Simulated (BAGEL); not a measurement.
# CH4BFO (SMILES COBF): HF/6-311+G(d,p) (density fitting with qzvpp-jkfit)

What is the vertical ionisation energy of CH4BFO at HF/6-311+G** (density fitting with qzvpp-jkfit)? 

The calculation is run with BAGEL 1.2.2.

5 further runs of the same task are left out: 3 that didn't finish, 2 set aside as unsound or not needed.

### Step 1. The system as given

CH4BFO has 8 atoms, charge 0, and is taken as a singlet. As SMILES, `COBF`. The shape is that of a PBE0-D4/def2-TZVP optimisation. This is one conformer, not always the lowest.

Bond lengths: C1–O2 1.413 Å, O2–B3 1.339 Å, B3–F4 1.325 Å, C1–H5 1.093 Å, C1–H6 1.091 Å, C1–H7 1.091 Å, B3–H8 1.199 Å. Angles: C1–O2–B3 121.8°, O2–B3–F4 117.6°, O2–C1–H5 111.6°, O2–C1–H6 108.9°, O2–C1–H7 108.9°, O2–B3–H8 123.0°, F4–B3–H8 119.3°, H5–C1–H6 109.3°, H5–C1–H7 109.3°, H6–C1–H7 108.8°.

### Step 2. A single-point energy at HF/6-311+G(d,p) (density fitting with qzvpp-jkfit)

Input file calc.json:

```json
{ "bagel" : [

{
  "title" : "molecule",
  "basis" : "6-311+gss.json",
  "df_basis" : "qzvpp-jkfit",
  "angstrom" : "true",
  "geometry" : [
    { "atom" : "C", "xyz" : [   -0.192200,    1.053800,   -0.054400 ] },
    { "atom" : "O", "xyz" : [    0.124300,   -0.158000,   -0.708000 ] },
    { "atom" : "B", "xyz" : [    0.270900,   -1.305800,   -0.034500 ] },
    { "atom" : "F", "xyz" : [    0.567600,   -2.393000,   -0.730600 ] },
    { "atom" : "H", "xyz" : [   -0.296900,    0.914100,    1.025000 ] },
    { "atom" : "H", "xyz" : [   -1.128700,    1.440000,   -0.460100 ] },
    { "atom" : "H", "xyz" : [    0.601100,    1.777800,   -0.248400 ] },
    { "atom" : "H", "xyz" : [    0.145900,   -1.386100,    1.155100 ] }
  ]
},
{
  "title" : "hf"
},
{
  "title" : "print",
  "file" : "orbitals.molden",
  "orbitals" : "true"
}

]}
```

The basis set 6-311+G** is read from a file made from the Basis Set Exchange's data (not shown).

Run with:

```
$ BAGEL_NUM_THREADS=1 BAGEL calc.json > calc.out
```

Output:

```text
* using 1 threads per process

  ===============================================================
  ===============================================================

  *** Geometry ***

  { "atom" : "C", "xyz" : [     -0.363205,      1.991393,     -0.102801 ] },
  { "atom" : "O", "xyz" : [      0.234893,     -0.298577,     -1.337926 ] },
  { "atom" : "B", "xyz" : [      0.511927,     -2.467604,     -0.065196 ] },
  { "atom" : "F", "xyz" : [      1.072609,     -4.522115,     -1.380634 ] },
  { "atom" : "H", "xyz" : [     -0.561060,      1.727399,      1.936969 ] },
  { "atom" : "H", "xyz" : [     -2.132934,      2.721206,     -0.869463 ] },
  { "atom" : "H", "xyz" : [      1.135914,      3.359555,     -0.469408 ] },
  { "atom" : "H", "xyz" : [      0.275711,     -2.619349,      2.182823 ] },

  Number of auxiliary basis functions:      376

  Since a DF basis is specified, we compute 2- and 3-index integrals:
    o Being stored without compression. Storage requirement is 0.038 GB

  Number of basis functions:      112
  Number of electrons      :       32

    * METHOD: MOLECULE                             0.16

  *** RHF ***

  === Nuclear Repulsion ===
   113.0612883625

      * DIIS with orbital gradients will be used.

  === RHF iteration (6-311+gss.json) ===
      0       -239.00595665          0.03029520           0.05
      1       -239.22110223          0.02049052           0.05
      2       -239.34763574          0.00195177           0.05
      3       -239.34964855          0.00070265           0.05
      4       -239.34982436          0.00012840           0.05
      5       -239.34983236          0.00004682           0.05
      6       -239.34983333          0.00001458           0.05
      7       -239.34983347          0.00000271           0.05
      8       -239.34983347          0.00000133           0.05
      9       -239.34983347          0.00000045           0.05
     10       -239.34983347          0.00000015           0.05
     11       -239.34983347          0.00000006           0.05
     12       -239.34983347          0.00000003           0.05
     13       -239.34983347          0.00000001           0.05
    * SCF iteration converged.

    * Permanent dipole moment:
           (    0.259934,    -0.901018,    -0.694294) a.u.

    * METHOD: HF                                   0.87

    * METHOD: PRINT                                0.02

  ===============================================================
```

Wall time 1.2 s (1 thread of Arm Neoverse V2, shared host); peak memory 0.12 GiB.

### Step 3. The doublet cation at the same level

Input file hf.json:

```json
{ "bagel": [

{
  "title": "molecule",
  "basis": "6-311+gss.json",
  "df_basis": "qzvpp-jkfit",
  "angstrom": true,
  "geometry": [
    { "atom": "C", "xyz": [      -0.192200,       1.053800,      -0.054400 ] },
    { "atom": "O", "xyz": [       0.124300,      -0.158000,      -0.708000 ] },
    { "atom": "B", "xyz": [       0.270900,      -1.305800,      -0.034500 ] },
    { "atom": "F", "xyz": [       0.567600,      -2.393000,      -0.730600 ] },
    { "atom": "H", "xyz": [      -0.296900,       0.914100,       1.025000 ] },
    { "atom": "H", "xyz": [      -1.128700,       1.440000,      -0.460100 ] },
    { "atom": "H", "xyz": [       0.601100,       1.777800,      -0.248400 ] },
    { "atom": "H", "xyz": [       0.145900,      -1.386100,       1.155100 ] }
  ]
},

{ "title": "uhf", "charge": 1, "nopen": 1 },

{ "title": "print", "file": "orbitals.molden", "orbitals": true }

]}
```

The basis set 6-311+G** is read from a file made from the Basis Set Exchange's data (not shown).

Run with:

```
$ BAGEL_NUM_THREADS=1 BAGEL hf.json > hf.out
```

Output:

```text
* using 1 threads per process

  ===============================================================
  ===============================================================

  *** Geometry ***

  { "atom" : "C", "xyz" : [     -0.363205,      1.991393,     -0.102801 ] },
  { "atom" : "O", "xyz" : [      0.234893,     -0.298577,     -1.337926 ] },
  { "atom" : "B", "xyz" : [      0.511927,     -2.467604,     -0.065196 ] },
  { "atom" : "F", "xyz" : [      1.072609,     -4.522115,     -1.380634 ] },
  { "atom" : "H", "xyz" : [     -0.561060,      1.727399,      1.936969 ] },
  { "atom" : "H", "xyz" : [     -2.132934,      2.721206,     -0.869463 ] },
  { "atom" : "H", "xyz" : [      1.135914,      3.359555,     -0.469408 ] },
  { "atom" : "H", "xyz" : [      0.275711,     -2.619349,      2.182823 ] },

  Number of auxiliary basis functions:      376

  Since a DF basis is specified, we compute 2- and 3-index integrals:
    o Being stored without compression. Storage requirement is 0.038 GB

  Number of basis functions:      112
  Number of electrons      :       32

    * METHOD: MOLECULE                             0.16

  *** Open-shell HF ***

  === Nuclear Repulsion ===
   113.0612883625

      * DIIS with orbital gradients will be used.

  === UHF iteration (6-311+gss.json) ===
      0       -238.53787772          0.05669707           0.11
      1       -238.73201680          0.04585864           0.11
      2       -238.81370668          0.03242888           0.11
      3       -238.90129267          0.00364653           0.11
      4       -238.90702099          0.00282734           0.11
      5       -238.91308281          0.00282325           0.11
      6       -238.91453392          0.00276559           0.11
      7       -238.92985239          0.00270141           0.11
      8       -238.92734678          0.00232817           0.11
      9       -238.93129732          0.00051820           0.11
     10       -238.93133520          0.00070106           0.11
     11       -238.93159609          0.00022051           0.11
     12       -238.93163651          0.00008786           0.11
     13       -238.93164144          0.00003279           0.11
     14       -238.93164243          0.00001466           0.11
     15       -238.93164293          0.00000663           0.11
     16       -238.93164307          0.00000536           0.11
     17       -238.93164312          0.00000507           0.11
     18       -238.93164316          0.00000510           0.11
     19       -238.93164315          0.00000507           0.11
     20       -238.93164314          0.00000502           0.11
     21       -238.93164311          0.00000485           0.11
     22       -238.93164309          0.00000477           0.11
     23       -238.93164308          0.00000472           0.11
     24       -238.93164308          0.00000470           0.11
     25       -238.93164308          0.00000471           0.11
     26       -238.93164309          0.00000475           0.11
     27       -238.93164308          0.00000470           0.11
     28       -238.93164289          0.00000387           0.11
     29       -238.93164276          0.00000260           0.11
     30       -238.93164272          0.00000138           0.11
     31       -238.93164271          0.00000052           0.11
     32       -238.93164271          0.00000029           0.11
     33       -238.93164271          0.00000021           0.11
     34       -238.93164271          0.00000014           0.11
     35       -238.93164271          0.00000008           0.11
     36       -238.93164271          0.00000008           0.11
     37       -238.93164271          0.00000007           0.11
     38       -238.93164271          0.00000008           0.11
     39       -238.93164271          0.00000007           0.11
     40       -238.93164271          0.00000007           0.11
     41       -238.93164271          0.00000007           0.11
     42       -238.93164271          0.00000007           0.11
     43       -238.93164271          0.00000007           0.11
     44       -238.93164271          0.00000007           0.11
     45       -238.93164271          0.00000007           0.11
     46       -238.93164271          0.00000007           0.11
     47       -238.93164271          0.00000005           0.11
     48       -238.93164271          0.00000003           0.11
     49       -238.93164271          0.00000002           0.11
     50       -238.93164271          0.00000001           0.11
    * SCF iteration converged.

    * S^2 (UHF) is 0.7649

    * Permanent dipole moment:
           (    0.452168,    -1.813258,    -0.795934) a.u.

    * METHOD: UHF                                  5.75

    * METHOD: PRINT                                0.02

  ===============================================================
```

Wall time 6.3 s (1 thread of Arm Neoverse V2, shared host); peak memory 0.12 GiB.

### Step 4. What came out

At HF/6-311+G** (density fitting with qzvpp-jkfit):

```
                                          quantity          value
                      singlet CH4BFO: total energy  -239.34983 Eh
                     singlet CH4BFO: dipole moment         2.97 D
                       singlet CH4BFO: HOMO energy      -13.24 eV
                       singlet CH4BFO: LUMO energy        1.62 eV
                     singlet CH4BFO: HOMO–LUMO gap       14.85 eV
                      doublet cation: total energy  -238.93164 Eh
                              doublet cation: ⟨S²⟩          0.765
vertical ionisation energy (to the doublet cation)      11.380 eV
```

In words: The vertical ionisation energy comes to 11.38 eV (1098 kJ/mol). −ε(HOMO) before ionisation, 13.24 eV, is 1.86 eV above this ionisation energy.
